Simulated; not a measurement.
**doublet SiSe+: levels of theory compared**

Wanted: a comparison of 6 runs (UHF/STO-3G, UHF/aug-cc-pVTZ, U-revPBE/aug-cc-pVTZ, UBLYP/aug-cc-pVTZ, USVWN5/aug-cc-pVTZ, UMP2/aug-cc-pVTZ) of doublet SiSe+. 

The calculation is run with an electronic-structure code.

### 1 The molecule

SiSe+ has 2 atoms, charge +1, and is taken as a doublet. SMILES of the parent species: `[Si][Se]`. The shape is that of a PBE0-D4/def2-TZVP optimisation. That shape belongs to the parent species and isn't relaxed for this state.

Bond lengths: Si1–Se2 2.062 Å.

### 2 A single-point energy at UHF/STO-3G (run 1)

File in.yaml:

```yaml
crystal:
  periodic: [false, false, false]
  atoms:
    - symbol: Si
      position_ang: [0.000000, 0.000000, 0.031440]
    - symbol: Se
      position_ang: [-0.000000, -0.000000, 2.093090]
basis:
  gaussian: {orbitals: STO-3G}
hamiltonian: {xc: hf}
magnetization: {spin_polarized: true, initial_magnetization: 1}
accuracy: high
total_charge: 1
output: {orbitals: {seedname: orbitals}}
```

Launch:

```console
$ dft run in.yaml --threads 1 --pin off --max-ram 3480MiB --events-out events.jsonl --progress --plain --runs-dir runs
```

Standard output:

```text
Warning: RAYON_NUM_THREADS=1 ignored (pool sized by the plan → 1); use --threads N
Functional definition: HF
  name "HF"
  exchange = exact_x
  correlation = 0
372 factors; integrals over basis functions are off by at most 7.3e-9 eV
mean field evaluation 1: about -72346.4528 eV, gradient 2.2e1 eV
mean field evaluation 2: about -72346.4755 eV, gradient 2.2e1 eV
mean field evaluation 4: about -72352.3974 eV, gradient 2.2e0 eV
mean field evaluation 8: about -72352.4910 eV, gradient 8.4e-3 eV
mean field evaluation 16: about -72352.4899 eV, gradient 1.9e-8 eV
mean field evaluation 32: about -72352.7951 eV, gradient 1.5e0 eV
mean field evaluation 64: about -72352.7336 eV, gradient 2.2e0 eV
mean field evaluation 96: about -72352.7845 eV, gradient 1.8e0 eV
mean field evaluation 128: about -72352.3986 eV, gradient 9.7e-1 eV
mean field evaluation 160: about -72349.1491 eV, gradient 3.2e0 eV
mean field evaluation 192: about -72348.0793 eV, gradient 1.1e1 eV
mean field evaluation 224: about -72352.4899 eV, gradient 1.7e-8 eV
mean field -72353.14261478 eV, -2658.9289483717 hartree, gradient 9.4e-8 eV, S^2 0.807992; 6 other end points of the search recorded, 0 dependent functions left out
reference -72353.14261478 eV, -2658.9289483717 hartree; 24, 23 occupied and 3, 4 virtual orbitals, 372 factors
Total energy: -72353.14261478 eV, -2658.9289483717 hartree
```

Run time: 1.4 s. Hardware: 1 thread of Arm Neoverse V1, shared host.

### 3 The energy at UHF/aug-cc-pVTZ (run 2)

File job.yaml:

```yaml
crystal:
  periodic: [false, false, false]
  atoms:
    - {symbol: Si, position_ang: [0.000000, 0.000000, 0.031440]}
    - {symbol: Se, position_ang: [-0.000000, -0.000000, 2.093090]}
basis:
  gaussian:
    orbitals: aug-cc-pVTZ
total_charge: 1
magnetization:
  spin_polarized: true
  initial_magnetization: 1
hamiltonian:
  xc: hf
accuracy: high
output:
  orbitals: {seedname: orbitals}
```

Launch:

```console
$ dft run job.yaml --threads 1 --pin off --max-ram 3480MiB --events-out events.jsonl --progress --plain --runs-dir runs
```

Standard output, cut to the lines that bear on the results:

```text
Warning: RAYON_NUM_THREADS=1 ignored (pool sized by the plan → 1); use --threads N
[... 2 set-up lines as earlier in the session ...]
[...]
1391 factors; integrals over basis functions are off by at most 4.1e-9 eV
[...]
mean field -73158.44482219 eV, -2688.5232586405 hartree, gradient 2.5e-8 eV, S^2 0.840254; 6 other end points of the search recorded, 0 dependent functions left out
reference -73158.44482219 eV, -2688.5232586405 hartree; 24, 23 occupied and 85, 86 virtual orbitals, 1391 factors
Total energy: -73158.44482219 eV, -2688.5232586405 hartree
```

Run time: 30 s. Hardware: 1 thread of Arm Neoverse V1, shared host; peak memory 0.42 GiB.

### 4 The energy at U-revPBE/aug-cc-pVTZ (run 3)

File in.yaml:

```yaml
crystal:
  periodic: [false, false, false]
  atoms:
    - {symbol: Si, position_ang: [0.000000, 0.000000, 0.031440]}
    - {symbol: Se, position_ang: [-0.000000, -0.000000, 2.093090]}
basis:
  gaussian: {orbitals: aug-cc-pVTZ}
total_charge: 1
magnetization: {spin_polarized: true, initial_magnetization: 1}
hamiltonian: {xc: {name: revPBE}}
accuracy: high
output: {orbitals: {seedname: orbitals}}
```

Launch:

```console
$ dft run in.yaml --threads 1 --pin off --max-ram 3480MiB --events-out events.jsonl --progress --plain --runs-dir runs
```

Standard output:

```text
Warning: RAYON_NUM_THREADS=1 ignored (pool sized by the plan → 1); use --threads N
Functional definition: revPBE
  name "revPBE"
  parameter kappa = 1.245
  parameter beta = 0.06672455060314922
  exchange = pbe_x(kappa = kappa, mu = beta*pi^2/3)
  correlation = pbe_c(beta = beta)
1391 factors; integrals over basis functions are off by at most 4.1e-9 eV
mean field evaluation 1: about -73206.2565 eV, gradient 2.7e1 eV
mean field evaluation 2: about -73139.8808 eV, gradient 8.5e1 eV
mean field evaluation 4: about -73210.3336 eV, gradient 1.6e1 eV
mean field evaluation 8: about -73212.0696 eV, gradient 6.9e-2 eV
mean field evaluation 16: about -73212.0690 eV, gradient 1.0e-4 eV
mean field evaluation 32: about -73211.8775 eV, gradient 4.0e-2 eV
mean field -73212.06898014 eV, -2690.4939100976 hartree, gradient 6.7e-9 eV, S^2 0.757028; 4 other end points of the search recorded, 0 dependent functions left out
reference -73212.06898342 eV, -2690.4939102181 hartree; 24, 23 occupied and 85, 86 virtual orbitals, 1391 factors
Total energy: -73212.06898342 eV, -2690.4939102181 hartree
```

Wall time 26 s (1 thread of Arm Neoverse V1, shared host); peak memory 0.3 GiB.

Runs 4 to 5 aren't shown in full; the table further down has their settings and results.

### 5 The energy at UMP2/aug-cc-pVTZ (run 6)

File run.yaml:

```yaml
crystal:
  periodic: [false, false, false]
  atoms:
    - {symbol: Si, position_ang: [0.000000, 0.000000, 0.031440]}
    - {symbol: Se, position_ang: [-0.000000, -0.000000, 2.093090]}
basis:
  gaussian: {orbitals: aug-cc-pVTZ}
accuracy: high
total_charge: 1
correlation: {method: mp2, frozen_orbitals: {Se: 9, Si: 5}}
magnetization: {spin_polarized: true, initial_magnetization: 1}
```

Launch:

```console
$ dft run run.yaml --threads 1 --pin off --max-ram 3480MiB --events-out events.jsonl --progress --plain --runs-dir runs
```

Standard output, cut to the lines that bear on the results:

```text
Warning: RAYON_NUM_THREADS=1 ignored (pool sized by the plan → 1); use --threads N
[... 2 set-up lines as earlier in the session ...]
[...]
1391 factors; integrals over basis functions are off by at most 4.1e-9 eV
[...]
mean field -73158.44482219 eV, -2688.5232586405 hartree, gradient 2.5e-8 eV, S^2 0.840254; 15 other end points of the search recorded, 0 dependent functions left out
14 core orbitals not correlated: weight in the atoms' cores, before any rotation towards them, 1.000 or more for the frozen orbitals, at most 0.000 for the correlated occupied ones
reference -73158.44482219 eV, -2688.5232586405 hartree; 10, 9 occupied and 85, 86 virtual orbitals, 1391 factors
second order -6.98442745 eV of doubles, -0.00000000 eV of singles
Total energy: -73165.42924964 eV, -2688.7799316153 hartree
```

It took 37 s on 1 thread of Arm Neoverse V1, shared host; peak memory 0.44 GiB.

### 6 All runs side by side

```
run                 level  frozen core orbitals   energy (Eh)  HOMO energy (eV)  LUMO energy (eV)   ⟨S²⟩  wall time
  1            UHF/STO-3G                     –  -2658.928948            -14.80             -5.77  0.808      1.4 s
  2       UHF/aug-cc-pVTZ                     –  -2688.523259            -16.87             -8.00  0.840       30 s
  3  U-revPBE/aug-cc-pVTZ                     –  -2690.493910            -13.40            -13.06  0.757       26 s
  4     UBLYP/aug-cc-pVTZ                     –  -2690.799190            -13.23            -13.11  0.754       51 s
  5    USVWN5/aug-cc-pVTZ                     –  -2686.188093            -13.56            -13.49  0.754       11 s
  6      UMP2/aug-cc-pVTZ                    14  -2688.779932                 –                 –  0.840       37 s
```

### 7 Results

| quantity | value |
| --- | --- |
| run 6: total energy | -2688.77993 Eh |
| run 6: correlation energy (14 core orbitals frozen) | -256.7 mEh |
| run 6: ⟨S²⟩ of the reference determinant | 0.840 |

In words: Totals of different functionals can't be ranked against each other. All runs together took 2.6 min, the longest 51 s.
